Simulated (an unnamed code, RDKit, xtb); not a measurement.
# C6H6FNS: which of the isomers drawn lies lowest?

Which of a sample of isomers of C6H6FNS is the most stable in the gas at 298.15 K, and what are its properties? The sample is small against all isomers, and the most stable one of this formula need not be in it.

Plan: many cheap relaxations first (GFN2-xTB), then density-functional screening, relaxation at B3LYP-D3(BJ)/def2-SVP, vibrations (at GFN2-xTB) and a final energy. The numbers are computed, not measured.

### 1 Candidates

Isomers were taken from a list of plausible structures; this is a sample, not all of them. That gives 10 candidates.

```
label                   SMILES     spin
 c014      C/C(S)=C(F)\C=C\C#N  singlet
 c056  C=C(S)[C@@H](F)/C=C\C#N  singlet
 c080       CC(=S)/C(F)=C/CC#N  singlet
 c287  C=C(S)[C@@H](F)/C=C/C#N  singlet
 c486      C/C(S)=C(F)/C=C\C#N  singlet
 c546  CC(=S)[C@@H](F)/C=C/C#N  singlet
 c578      C/C(S)=C(F)/C=C/C#N  singlet
 c605       CC(=S)/C(F)=C\CC#N  singlet
 c846      C/C(S)=C(F)\C=C/C#N  singlet
 c883  CC(=S)[C@@H](F)/C=C\C#N  singlet
```

Candidates are built by distance geometry, with a force field where one applies, in up to four conformers (letters a to d).

### 2 First filter: tight binding

All 25 starts are relaxed the same way. One of them, c080a (taken from a list of tautomers, embedded by distance geometry and MMFF94), in full:

Contents of start.xyz:

```xyz
15
c080a
C     -2.598461    -0.104313    -1.020856
C     -1.587455     0.977310    -1.325452
C     -0.231905     0.842282    -0.650499
C      0.850915     1.592236    -0.961125
C      2.175873     1.405691    -0.234644
C      3.212721     0.960164    -1.190735
F     -0.167264    -0.073315     0.275484
N      4.016532     0.647651    -1.929101
S     -2.117399     2.250291    -2.336331
H     -3.229828     0.237027    -0.224004
H     -3.129144    -0.393122    -1.919376
H     -2.102003    -1.072229    -0.653450
H      0.818338     2.344660    -1.727249
H      2.080506     0.729599     0.585587
H      2.462892     2.374906     0.213748
```

Command:

```
$ xtb start.xyz --gfn 2 --opt
```

The log of the run, cut to the lines that bear on the results:

```text
* xtb version 6.7.1
[...]
          :  # basis functions                  48          :
[...]
          :  # electrons                        48          :
[...]
          :  Hamiltonian                  GFN2-xTB          :
[...]
          :  net charge                          0          :
          :  unpaired electrons                  0          :
[...]
   *** convergence criteria satisfied after 12 iterations ***
[...]
   *** GEOMETRY OPTIMIZATION CONVERGED AFTER 24 ITERATIONS ***
[...]
   *** convergence criteria satisfied after 3 iterations ***
[...]
         ::                     SUMMARY                     ::
         :::::::::::::::::::::::::::::::::::::::::::::::::::::
         :: total energy             -26.724848198253 Eh    ::
         :: gradient norm              0.000607657068 Eh/a0 ::
         :: HOMO-LUMO gap              1.117510833006 eV    ::
         ::.................................................::
         :: SCC energy               -27.094053971784 Eh    ::
         :: -> isotropic ES            0.025206357436 Eh    ::
         :: -> anisotropic ES          0.000032691701 Eh    ::
         :: -> anisotropic XC          0.022502595015 Eh    ::
         :: -> dispersion             -0.011170548119 Eh    ::
         :: repulsion energy           0.369205773531 Eh    ::
         :: add. restraining           0.000000000000 Eh    ::
         :: total charge              -0.000000000000 e     ::
         :::::::::::::::::::::::::::::::::::::::::::::::::::::
[...]
        24        2.0000           -0.3754189             -10.2157 (HOMO)
        25                         -0.3343511              -9.0982 (LUMO)
[...]
     #   Z          covCN         q      C6AA      α(0)
     1   6 C        3.801    -0.109    22.588     6.767
     2   6 C        2.939     0.084    26.119     8.382
     3   6 C        2.823     0.152    24.696     8.143
     4   6 C        2.907    -0.028    28.706     8.785
     5   6 C        3.808    -0.045    21.380     6.582
     6   6 C        1.905     0.120    28.146     8.568
     7   9 F        0.788    -0.224    11.486     4.003
     8   7 N        0.911    -0.216    25.714     7.334
     9  16 S        1.095    -0.234   149.152    20.653
    10   1 H        0.924     0.080     1.979     2.200
    11   1 H        0.925     0.071     2.074     2.252
    12   1 H        0.924     0.079     1.985     2.203
    13   1 H        0.926     0.084     1.935     2.175
    14   1 H        0.924     0.094     1.844     2.123
[...]
     #   Z sym  total        # sym  WBO       # sym  WBO       # sym  WBO
 ---------------------------------------------------------------------------
     1   6 C    3.991 --     2 C    1.059    11 H    0.983    12 H    0.949
                            10 H    0.946
     2   6 C    3.967 --     9 S    1.708     3 C    1.130     1 C    1.059
     3   6 C    3.889 --     4 C    1.718     2 C    1.130     7 F    0.951
     4   6 C    3.986 --     3 C    1.718     5 C    1.015    13 H    0.959
                             9 S    0.145
     5   6 C    3.995 --     6 C    1.029     4 C    1.015    14 H    0.940
                            15 H    0.920
     6   6 C    3.946 --     8 N    2.860     5 C    1.029
     7   9 F    1.088 --     3 C    0.951
     8   7 N    3.016 --     6 C    2.860
     9  16 S    1.999 --     2 C    1.708     4 C    0.145
    10   1 H    0.993 --     1 C    0.946
[...]
molecular dipole:
                 x           y           z       tot (Debye)
 q only:       -0.385       0.020       0.879
   full:       -0.673       0.001       1.335       3.799
molecular quadrupole (traceless):
[...]
          | TOTAL ENERGY              -26.724848198253 Eh   |
          | GRADIENT NORM               0.000607657068 Eh/α |
          | HOMO-LUMO GAP               1.117510833006 eV   |
           -------------------------------------------------
[...]
```

### 3 Distinct minima at GFN2-xTB

25 of the 25 relaxations converged. 25 distinct structures remain, the lowest 22 here:

```
label  start             SMILES after     spin  energy (kcal/mol)
c080a  drawn       CC(=S)/C(F)=C/CC#N  singlet                0.0
c605a  drawn       CC(=S)/C(F)=C\CC#N  singlet                0.1
c605b  drawn       CC(=S)/C(F)=C\CC#N  singlet                0.9
c014a  drawn      C/C(S)=C(F)\C=C\C#N  singlet                1.4
c578a  drawn      C/C(S)=C(F)/C=C/C#N  singlet                2.5
c080b  drawn       CC(=S)/C(F)=C/CC#N  singlet                3.4
c846a  drawn      C/C(S)=C(F)\C=C/C#N  singlet                3.5
c486a  drawn      C/C(S)=C(F)/C=C\C#N  singlet                5.0
c605c  drawn       CC(=S)/C(F)=C\CC#N  singlet                6.2
c546a  drawn  CC(=S)[C@@H](F)/C=C/C#N  singlet                7.1
c546b  drawn  CC(=S)[C@@H](F)/C=C/C#N  singlet                7.2
c883b  drawn  CC(=S)[C@@H](F)/C=C\C#N  singlet                7.6
c883a  drawn  CC(=S)[C@@H](F)/C=C\C#N  singlet                8.1
c883c  drawn  CC(=S)[C@@H](F)/C=C\C#N  singlet                9.1
c546c  drawn  CC(=S)[C@@H](F)/C=C/C#N  singlet               10.0
c546d  drawn  CC(=S)[C@@H](F)/C=C/C#N  singlet               10.7
c287a  drawn  C=C(S)[C@@H](F)/C=C/C#N  singlet               12.6
c883d  drawn  CC(=S)[C@@H](F)/C=C\C#N  singlet               12.7
c287b  drawn  C=C(S)[C@@H](F)/C=C/C#N  singlet               12.7
c056d  drawn  C=C(S)[C@@H](F)/C=C\C#N  singlet               13.8
c056a  drawn  C=C(S)[C@@H](F)/C=C\C#N  singlet               14.2
c287c  drawn  C=C(S)[C@@H](F)/C=C/C#N  singlet               14.7
```

### 4 Screening with a density functional

A choice of the minima (the low ones first, few conformers of a pattern, up to a cap) and the lowest that fell apart get a single point at r2SCAN-D4/def2-SVP on the tight-binding geometry, and one at HF/STO-3G for comparison. Some singlets are also tried as triplets at the same geometry (label ending in t). Within 40 kcal/mol but not screened, among others: c605c, c883c, c546c, c546d, c883d, c287c, c287d, c056b, c056c. The first, c080a:

Contents of input.yaml:

```yaml
crystal:
  periodic: [false, false, false]
  atoms:
    - symbol: C
      position_ang: [-2.589834, -0.067480, -0.967791]
    - symbol: C
      position_ang: [-1.528083, 0.879933, -1.400783]
    - symbol: C
      position_ang: [-0.257553, 0.804358, -0.712807]
    - symbol: C
      position_ang: [0.827911, 1.546303, -0.963282]
    - symbol: C
      position_ang: [2.118882, 1.423449, -0.222524]
    - symbol: C
      position_ang: [3.185964, 1.091635, -1.140891]
    - symbol: F
      position_ang: [-0.209578, -0.117667, 0.281604]
    - symbol: N
      position_ang: [4.021874, 0.823906, -1.870454]
    - symbol: S
      position_ang: [-1.771553, 1.969014, -2.595241]
    - symbol: H
      position_ang: [-2.836698, 0.104939, 0.081167]
    - symbol: H
      position_ang: [-3.480970, 0.057135, -1.575774]
    - symbol: H
      position_ang: [-2.230534, -1.094605, -1.046145]
    - symbol: H
      position_ang: [0.773383, 2.270495, -1.761800]
    - symbol: H
      position_ang: [2.060080, 0.647932, 0.546369]
    - symbol: H
      position_ang: [2.371027, 2.379492, 0.250348]
basis:
  gaussian:
    orbitals: def2-SVP
hamiltonian:
  xc: {name: r2SCAN}
  dispersion: d4
scf:
  lower_state_search: "off"
output:
  orbitals: {seedname: orbitals}
```

Command:

```
$ dft run input.yaml --threads 2 --pin off --max-ram 5220MiB --events-out events.jsonl --progress --plain --runs-dir runs
```

The log of the run, cut to the lines that bear on the results:

```text
Warning: RAYON_NUM_THREADS=2 ignored (pool sized by the plan → 2); use --threads N
Functional definition: r2SCAN
  name "r2SCAN"
[...]
1821 factors; their error is unknown
[...]
mean field -21342.59327680 eV, -784.3258363929 hartree, gradient 9.0e-6 eV, S^2 0.000000; 0 other end points of the search recorded, 0 dependent functions left out
reference -21342.59328671 eV, -784.3258367572 hartree; 37, 37 occupied and 123, 123 virtual orbitals, 1821 factors
Total energy: -21342.70011087 eV, -784.3297624727 hartree
Checks for a lower state left out: stability, starts, cluster_reference, orbital_swaps, neighbouring_geometries, increment
```

Run time: 12 s. Hardware: 2 threads of AMD EPYC (Zen 3), shared host; peak memory 0.22 GiB.

Relative energies in kcal/mol, each column from its lowest structure that stays in one piece:

```
 label                   SMILES     spin  GFN2-xTB  HF/STO-3G  r2SCAN-D4/def2-SVP
 c014a      C/C(S)=C(F)\C=C\C#N  singlet       1.4        0.0                 0.0
 c846a      C/C(S)=C(F)\C=C/C#N  singlet       3.5        1.1                 2.0
 c578a      C/C(S)=C(F)/C=C/C#N  singlet       2.5        2.6                 3.0
 c080a       CC(=S)/C(F)=C/CC#N  singlet       0.0        3.5                 5.0
 c486a      C/C(S)=C(F)/C=C\C#N  singlet       5.0        4.0                 5.2
 c080b       CC(=S)/C(F)=C/CC#N  singlet       3.4        3.8                 5.9
 c605a       CC(=S)/C(F)=C\CC#N  singlet       0.1        7.7                 6.3
 c605b       CC(=S)/C(F)=C\CC#N  singlet       0.9        7.7                 7.7
 c546a  CC(=S)[C@@H](F)/C=C/C#N  singlet       7.1       12.2                 8.6
 c883a  CC(=S)[C@@H](F)/C=C\C#N  singlet       8.1       14.4                10.7
 c546b  CC(=S)[C@@H](F)/C=C/C#N  singlet       7.2       13.9                11.4
 c883b  CC(=S)[C@@H](F)/C=C\C#N  singlet       7.6       14.0                11.6
 c287a  C=C(S)[C@@H](F)/C=C/C#N  singlet      12.6       12.6                15.9
 c056d  C=C(S)[C@@H](F)/C=C\C#N  singlet      13.8       14.5                17.6
 c287b  C=C(S)[C@@H](F)/C=C/C#N  singlet      12.7       14.0                17.7
 c056a  C=C(S)[C@@H](F)/C=C\C#N  singlet      14.2       14.5                18.5
c014at      C/C(S)=C(F)\C=C\C#N  triplet         –          –                52.6
```

### 5 Third filter: density-functional geometries

6 candidates are relaxed at B3LYP-D3(BJ)/def2-SVP (chosen among the lowest in one piece, one conformer a pattern). The first, c014a:

Contents of input.yaml:

```yaml
crystal:
  periodic: [false, false, false]
  atoms:
    - symbol: C
      position_ang: [-1.285132, 0.505940, -2.620311]
    - symbol: C
      position_ang: [0.173370, 0.771603, -2.453289]
    - symbol: C
      position_ang: [0.944507, 0.281628, -1.458942]
    - symbol: C
      position_ang: [0.553738, -0.570524, -0.379271]
    - symbol: C
      position_ang: [1.408805, -0.998909, 0.569955]
    - symbol: C
      position_ang: [0.995157, -1.831905, 1.617300]
    - symbol: F
      position_ang: [2.269070, 0.624644, -1.451924]
    - symbol: "N"
      position_ang: [0.659313, -2.511556, 2.479970]
    - symbol: S
      position_ang: [0.821292, 1.813810, -3.710934]
    - symbol: H
      position_ang: [-1.688581, -0.109365, -1.823959]
    - symbol: H
      position_ang: [-1.457782, 0.006459, -3.573414]
    - symbol: H
      position_ang: [-1.827061, 1.450966, -2.643870]
    - symbol: H
      position_ang: [2.078606, 1.834781, -3.274813]
    - symbol: H
      position_ang: [-0.480703, -0.874513, -0.340511]
    - symbol: H
      position_ang: [2.453010, -0.716316, 0.564652]
basis:
  gaussian: {orbitals: def2-SVP}
relax: {f_tol: 0.006}
magnetization: {spin_polarized: false, initial_magnetization: 0}
hamiltonian: {xc: {name: B3LYP}, dispersion: d3bj}
scf: {lower_state_search: off}
```

Command:

```
$ dft run input.yaml --threads 2 --pin off --max-ram 5220MiB --events-out events.jsonl --progress --plain --runs-dir runs
```

The log of the run, cut to the lines that bear on the results:

```text
Warning: RAYON_NUM_THREADS=2 ignored (pool sized by the plan → 2); use --threads N
[...]
Functional definition: B3LYP
  name "B3LYP"
[...]
1805 factors; integrals over basis functions are off by at most 3.8e-4 eV
[...]
mean field -21349.73052319 eV, -784.5881253600 hartree, gradient 5.1e-6 eV, S^2 0.000000; 0 other end points of the search recorded, 0 dependent functions left out
[...]
reference -21349.73080307 eV, -784.5881356455 hartree; 37, 37 occupied and 123, 123 virtual orbitals, 1805 factors
relax step   1: F+E_penalty+E_count = -21350.43747502 eV  Δ(F+E_penalty+E_count) = +0.000e0 eV  max|allowed force component| = 1.422e0 eV/Å  Δτ_max = 0.0000 Å  (17 SCF iters, accepted)
[...]
relax step   6: F+E_penalty+E_count = -21350.49480324 eV  Δ(F+E_penalty+E_count) = -2.239e-5 eV  max|allowed force component| = 6.643e-3 eV/Å  Δτ_max = 0.0015 Å  (14 SCF iters, accepted)
[...]
Atom 6 at     2.274093     0.627842    -1.449559 Å, force    -0.000048    -0.000048    -0.001269 eV/Å
Atom 7 at     0.649496    -2.542438     2.511197 Å, force     0.000616     0.000114    -0.000744 eV/Å
Atom 8 at     0.827342     1.824097    -3.736153 Å, force     0.000745     0.001005    -0.000365 eV/Å
Atom 9 at    -1.679230    -0.129328    -1.818593 Å, force     0.000246     0.000213    -0.000327 eV/Å
Atom 10 at    -1.480738     0.000979    -3.582359 Å, force     0.000509     0.001003     0.000357 eV/Å
Atom 11 at    -1.855154     1.447071    -2.624606 Å, force    -0.000126    -0.000285     0.000964 eV/Å
Atom 12 at     2.103678     1.850062    -3.294421 Å, force    -0.000416    -0.000467    -0.000398 eV/Å
Atom 13 at    -0.490584    -0.859461    -0.343831 Å, force     0.001108    -0.001188     0.000382 eV/Å
Atom 14 at     2.461714    -0.713660     0.559052 Å, force     0.002269    -0.000073     0.000046 eV/Å
Dipole moment:    -0.130683     0.523221    -0.806218 e Å
Checks for a lower state left out: stability, starts, cluster_reference, orbital_swaps, neighbouring_geometries, increment
```

Wall time 1.8 min (2 threads of AMD EPYC (Zen 3), shared host); peak memory 0.46 GiB.

Energy change by step (eV): 0.0000, -0.0529, -0.0571, -0.0573, -0.0573, -0.0573, -0.0573.

After the run. Bond lengths: C1–C2 1.502 Å, C2–C3 1.359 Å, C3–C4 1.437 Å, C4–C5 1.357 Å, C5–C6 1.423 Å, C3–F7 1.357 Å, C6–N8 1.163 Å, C2–S9 1.762 Å, C1–H10 1.096 Å, C1–H11 1.102 Å, C1–H12 1.102 Å, S9–H13 1.351 Å, C4–H14 1.090 Å, C5–H15 1.093 Å. Some angles: C1–C2–C3 124.5°, C1–C2–S9 113.2°, C3–C2–S9 122.3°, C2–C3–C4 127.7°, C2–C3–F7 118.3°, C4–C3–F7 114.1°, C3–C4–C5 123.5°, C4–C5–C6 122.3°, C5–C6–N8 179.4°, C2–C1–H10 112.7°.

### 6 After refinement

```
label     spin  r2SCAN-D4/def2-SVP (kcal/mol)  B3LYP-D3(BJ)/def2-SVP, relaxed (kcal/mol)     time
c014a  singlet                            0.0                                        0.0  1.8 min
c846a  singlet                            2.0                                        1.9  1.8 min
c578a  singlet                            3.0                                        2.4  3.7 min
c080a  singlet                            5.0                                        3.5  3.9 min
c486a  singlet                            5.2                                        4.4  4.1 min
c605a  singlet                            6.3                                        4.6  2.4 min
```

c014a: Bond lengths: C1–C2 1.502 Å, C2–C3 1.359 Å, C3–C4 1.437 Å, C4–C5 1.357 Å, C5–C6 1.423 Å, C3–F7 1.357 Å, C6–N8 1.163 Å, C2–S9 1.762 Å, C1–H10 1.096 Å, C1–H11 1.102 Å, C1–H12 1.102 Å, S9–H13 1.351 Å, C4–H14 1.090 Å, C5–H15 1.093 Å. Some angles: C1–C2–C3 124.5°, C1–C2–S9 113.2°, C3–C2–S9 122.3°, C2–C3–C4 127.7°, C2–C3–F7 118.3°, C4–C3–F7 114.1°, C3–C4–C5 123.5°, C4–C5–C6 122.3°, C5–C6–N8 179.4°, C2–C1–H10 112.7°.

c846a: Bond lengths: C1–C2 1.502 Å, C2–C3 1.360 Å, C3–C4 1.437 Å, C4–C5 1.358 Å, C5–C6 1.425 Å, C3–F7 1.352 Å, C6–N8 1.163 Å, C2–S9 1.762 Å, C1–H10 1.096 Å, C1–H11 1.102 Å, C1–H12 1.102 Å, S9–H13 1.351 Å, C4–H14 1.090 Å, C5–H15 1.093 Å. Some angles: C1–C2–C3 124.9°, C1–C2–S9 113.1°, C3–C2–S9 122.0°, C2–C3–C4 127.0°, C2–C3–F7 118.1°, C4–C3–F7 114.9°, C3–C4–C5 127.3°, C4–C5–C6 127.0°, C5–C6–N8 175.7°, C2–C1–H10 112.7°.

c578a: Bond lengths: C1–C2 1.501 Å, C2–C3 1.358 Å, C3–C4 1.439 Å, C4–C5 1.355 Å, C5–C6 1.423 Å, C3–F7 1.355 Å, C6–N8 1.163 Å, C2–S9 1.773 Å, C1–H10 1.103 Å, C1–H11 1.097 Å, C1–H12 1.103 Å, S9–H13 1.351 Å, C4–H14 1.091 Å, C5–H15 1.093 Å. Some angles: C1–C2–C3 122.0°, C1–C2–S9 113.3°, C3–C2–S9 124.7°, C2–C3–C4 128.4°, C2–C3–F7 117.6°, C4–C3–F7 114.0°, C3–C4–C5 123.5°, C4–C5–C6 122.4°, C5–C6–N8 179.3°, C2–C1–H10 110.5°.

c080a: Bond lengths: C1–C2 1.503 Å, C2–C3 1.475 Å, C3–C4 1.342 Å, C4–C5 1.503 Å, C5–C6 1.467 Å, C3–F7 1.353 Å, C6–N8 1.158 Å, C2–S9 1.639 Å, C1–H10 1.103 Å, C1–H11 1.096 Å, C1–H12 1.103 Å, C4–H13 1.091 Å, C5–H14 1.100 Å, C5–H15 1.106 Å. Some angles: C1–C2–C3 114.9°, C1–C2–S9 122.7°, C3–C2–S9 122.3°, C2–C3–C4 127.3°, C2–C3–F7 113.8°, C4–C3–F7 118.9°, C3–C4–C5 123.5°, C4–C5–C6 112.4°, C5–C6–N8 179.2°, C2–C1–H10 110.3°.

### 7 Vibrations and thermal terms

The lowest few go on as finalists. In this search the thermal terms come from GFN2-xTB at its own nearest minimum. The first, c014a:

Contents of start.xyz:

```xyz
15
c014a
C     -1.284344     0.504091    -2.621281
C      0.183315     0.783577    -2.468520
C      0.958791     0.294785    -1.465530
C      0.557005    -0.559499    -0.381654
C      1.407938    -1.001857     0.577735
C      0.984289    -1.849519     1.639161
F      2.274093     0.627842    -1.449559
N      0.649496    -2.542438     2.511197
S      0.827342     1.824097    -3.736153
H     -1.679230    -0.129328    -1.818593
H     -1.480738     0.000979    -3.582359
H     -1.855154     1.447071    -2.624606
H      2.103678     1.850062    -3.294421
H     -0.490584    -0.859461    -0.343831
H      2.461714    -0.713660     0.559052
```

Command:

```
$ xtb start.xyz --gfn 2 --ohess tight
```

The log of the run, cut to the lines that bear on the results:

```text
* xtb version 6.7.1
[...]
          :  # basis functions                  48          :
[...]
          :  # electrons                        48          :
[...]
          :  Hamiltonian                  GFN2-xTB          :
[...]
          :  net charge                          0          :
          :  unpaired electrons                  0          :
[...]
   *** convergence criteria satisfied after 13 iterations ***
[...]
   *** GEOMETRY OPTIMIZATION CONVERGED AFTER 7 ITERATIONS ***
[...]
   *** convergence criteria satisfied after 3 iterations ***
[...]
         ::                     SUMMARY                     ::
         :::::::::::::::::::::::::::::::::::::::::::::::::::::
         :: total energy             -26.722686224157 Eh    ::
         :: gradient norm              0.000236927530 Eh/a0 ::
         :: HOMO-LUMO gap              2.356773065210 eV    ::
         ::.................................................::
         :: SCC energy               -27.100989511007 Eh    ::
         :: -> isotropic ES            0.023700783769 Eh    ::
         :: -> anisotropic ES          0.002610093478 Eh    ::
         :: -> anisotropic XC          0.021108996571 Eh    ::
         :: -> dispersion             -0.011278254424 Eh    ::
         :: repulsion energy           0.378303286850 Eh    ::
         :: add. restraining           0.000000000000 Eh    ::
         :: total charge               0.000000000000 e     ::
         :::::::::::::::::::::::::::::::::::::::::::::::::::::
[...]
        24        2.0000           -0.3894018             -10.5962 (HOMO)
        25                         -0.3027920              -8.2394 (LUMO)
[...]
molecular dipole:
                 x           y           z       tot (Debye)
 q only:       -0.531       0.610      -1.086
   full:       -0.361       0.789      -1.281       3.932
molecular quadrupole (traceless):
[...]
          | TOTAL ENERGY              -26.722686224153 Eh   |
          | TOTAL ENTHALPY            -26.611747925147 Eh   |
          | TOTAL FREE ENERGY         -26.657781236233 Eh   |
          | GRADIENT NORM               0.000236735331 Eh/α |
[...]
```

### 8 Thermal terms of the finalists

As xtb prints them, at 298.15 K, with its own treatment of low modes:

```
label               SMILES     spin  lowest mode (cm⁻¹)  zero-point (kcal/mol)  G − E (kcal/mol)
c014a  C/C(S)=C(F)\C=C\C#N  singlet                 75i                   62.9              40.7
c846a  C/C(S)=C(F)\C=C/C#N  singlet                 82i                   63.1              41.1
c578a  C/C(S)=C(F)/C=C/C#N  singlet                  40                   62.7              39.5
c080a   CC(=S)/C(F)=C/CC#N  singlet                  27                   65.0              42.2
c486a  C/C(S)=C(F)/C=C\C#N  singlet                  27                   62.8              39.9
c605a   CC(=S)/C(F)=C\CC#N  singlet                  26                   64.8              42.4
```

c014a, c846a keep an imaginary mode, so the thermal terms were not taken at a true minimum.

(Part 1 of 2 ends here.)
